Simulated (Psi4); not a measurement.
# BCl2F (dichlorofluoroborane): B3LYP/6-311+G(d,p)

What is the vertical singlet–triplet gap of BCl2F (dichlorofluoroborane) at B3LYP/6-311+G**? 

The results are computed with Psi4 1.11.

## Step 1: The structure to begin with

BCl2F: 4 atoms, total charge 0, spin state singlet. SMILES: `FB(Cl)Cl`. The shape is that of a PBE0-D4/def2-TZVP optimisation.

Bond lengths: F1–B2 1.310 Å, B2–Cl3 1.739 Å, B2–Cl4 1.739 Å. Angles: F1–B2–Cl3 119.3°, F1–B2–Cl4 119.3°, Cl3–B2–Cl4 121.5°.

## Step 2: The energy at B3LYP/6-311+G(d,p)

Input file bcl2f.xyz:

```xyz
4
BCl2F
F      0.114370    -1.165320    -0.781190
B      0.007910    -0.080610    -0.054040
Cl    -1.549540     0.373780     0.571420
Cl     1.427260     0.872140     0.263810
```

Input file calc.py:

```python
import psi4

psi4.set_memory(2200000000)
psi4.set_num_threads(1)
psi4.set_output_file('bcl2f.out', False)

with open('bcl2f.xyz') as f:
    atoms = ''.join(f.readlines()[2:])
molecule = psi4.geometry('0 1\n' + atoms + 'symmetry c1')

psi4.set_options(dict(puream=True, e_convergence=1e-09, d_convergence=1e-08, scf_type='pk', dft_radial_points=99, dft_spherical_points=590))

result, w = psi4.energy('b3lyp/6-311+G**', return_wfn=True)
psi4.oeprop(w, 'QUADRUPOLE', 'DIPOLE', 'LOWDIN_CHARGES', title='B3LYP')
print('E =', round(result, 9))
```

The run is started by

```console
$ python calc.py
```

bcl2f.out, shortened:

```text
[...]
  Running in c1 symmetry.
[...]
  Nuclear repulsion =  181.669072785720459
[...]
  Multiplicity = 1
[...]
  Nalpha       = 24
  Nbeta        = 24
[...]
    Number of basis functions: 104
[...]
   @RKS iter   1: -1045.23799459250768   -1.46245e-01   4.89599e-03 DIIS/ADIIS
[...]
   @RKS iter  10: -1045.32552241401095   -1.27329e-11   6.73405e-09 DIIS
[...]
    Orbital Energies [Eh]
    ---------------------
    Doubly Occupied:
       1A   -101.578082     2A   -101.578081     3A    -24.728478
       4A     -9.494570     5A     -9.494544     6A     -7.256616
       7A     -7.256616     8A     -7.251241     9A     -7.251240
      10A     -7.249396    11A     -7.249395    12A     -6.912507
      13A     -1.266372    14A     -0.888978    15A     -0.858945
      16A     -0.599139    17A     -0.523061    18A     -0.510027
      19A     -0.505900    20A     -0.416079    21A     -0.387641
      22A     -0.373218    23A     -0.356133    24A     -0.338657
[...]
  @RKS Final Energy: -1045.32552241401095
   => Energetics <=
    Nuclear Repulsion Energy =            181.6690727857204593
    One-Electron Energy =               -1804.5461542695370554
    Two-Electron Energy =                 634.8430667810016530
    DFT Exchange-Correlation Energy =     -57.2915077111959263
    Empirical Dispersion Energy =           0.0000000000000000
    VV10 Nonlocal Energy =                  0.0000000000000000
    Total Energy =                      -1045.3255224140109476
[...]
 Multipole Moments:
 ------------------------------------------------------------------------------------
     Multipole            Electronic (a.u.)      Nuclear  (a.u.)        Total (a.u.)
 ------------------------------------------------------------------------------------
 L = 1.  Multiply by 2.5417464519 to convert [e a0] to [Debye]
 Dipole X            :          0.0697104           -0.0786930           -0.0089826
 Dipole Y            :         -0.7103032            0.8018151            0.0915120
 Dipole Z            :         -0.4761704            0.5375133            0.0613429
 Magnitude           :                                                    0.1105354
 L = 2.  Multiply by 1.3450342976 to convert [e a0^2] to [Debye ang]
 Quadrupole XX       :       -296.4727574          269.7771525          -26.6956049
 Quadrupole XY       :        -36.8994185           36.8832108           -0.0162077
[...]
```

Standard output:

```text
E = -1045.325522414
```

Wall time 14 s (1 thread of Intel Xeon Platinum 8259CL at 2.50GHz (Skylake/Cascade Lake), shared host); peak memory 0.94 GiB.

## Step 3: The triplet: energy and forces at UB3LYP/6-311+G(d,p)

Input file job.in:

```
memory 2200 mb

molecule mol {
  0 3
  F      0.21612798    -2.20213565    -1.47623515
  B      0.01494773    -0.15233082    -0.10212080
  Cl    -2.92820622     0.70634183     1.07982730
  Cl     2.69713051     1.64810574     0.49852865
  units au
  symmetry c1
}

set globals {
  basis 6-311+G**
  reference uks
  puream true
  e_convergence 1e-09
  d_convergence 1e-08
  scf_type pk
  dft_radial_points 99
  dft_spherical_points 590
  maxiter 100
}

result, w = gradient("b3lyp", return_wfn=True)
```

The run is started by

```console
$ psi4 -i job.in -o job.out -n 1
```

job.out, shortened:

```text
[...]
  Running in c1 symmetry.
[...]
  Nuclear repulsion =  181.669072837694472
[...]
  Multiplicity = 3
[...]
  Nalpha       = 25
  Nbeta        = 23
[...]
    Number of basis functions: 104
[...]
   @UKS iter   1: -1044.93817613924057    1.53574e-01   5.69293e-03 DIIS/ADIIS
[...]
   @UKS iter  15: -1045.08584276268471   -2.72848e-12   4.97732e-09 DIIS
[...]
   @S^2 Observed:                2.006097773E+00
[...]
  @UKS Final Energy: -1045.08584276268471
   => Energetics <=
    Nuclear Repulsion Energy =            181.6690728376944719
    One-Electron Energy =               -1803.9047448485191580
    Two-Electron Energy =                 634.4262683063609529
    DFT Exchange-Correlation Energy =     -57.2764390582211362
    Empirical Dispersion Energy =           0.0000000000000000
    VV10 Nonlocal Energy =                  0.0000000000000000
    Total Energy =                      -1045.0858427626847060
[...]
 Multipole Moments:
 ------------------------------------------------------------------------------------
     Multipole            Electronic (a.u.)      Nuclear  (a.u.)        Total (a.u.)
 ------------------------------------------------------------------------------------
 L = 1.  Multiply by 2.5417464519 to convert [e a0] to [Debye]
 Dipole X            :          0.0222657           -0.0786930           -0.0564272
 Dipole Y            :         -0.2268384            0.8018151            0.5749767
 Dipole Z            :         -0.1520563            0.5375133            0.3854571
 Magnitude           :                                                    0.6945210
[...]
  -Total Gradient:
     Atom            X                  Y                   Z
    ------   -----------------  -----------------  -----------------
       1       -0.004827751454     0.049191948938     0.032975722751
       2        0.000765686828    -0.007793438233    -0.005222324697
       3        0.026123046979    -0.016663938894    -0.016364993069
       4       -0.022061303313    -0.024731300488    -0.011386210925
[...]
```

Run time: 34 s. Hardware: 1 thread of Intel Xeon Platinum 8259CL at 2.50GHz (Skylake/Cascade Lake), shared host; peak memory 0.94 GiB.

## Step 4: Outcome

Level: B3LYP/6-311+G**.

| quantity | value |
| --- | --- |
| singlet: total energy | -1045.32552 Eh |
| singlet: dipole moment | 0.28 D |
| singlet: HOMO energy | -9.22 eV |
| singlet: LUMO energy | -1.34 eV |
| singlet: HOMO–LUMO gap | 7.88 eV |
| triplet: total energy | -1045.08584 Eh |
| triplet: dipole moment | 1.77 D |
| triplet: HOMO energy (highest over α and β) | -2.79 eV |
| triplet: ⟨S²⟩ | 2.006 |
| triplet: largest force on an atom | 3.055 eV/Å |
| vertical energy of the triplet above the singlet | 6.522 eV |

At this shape the triplet lies 6.52 eV (150 kcal/mol) above the singlet.
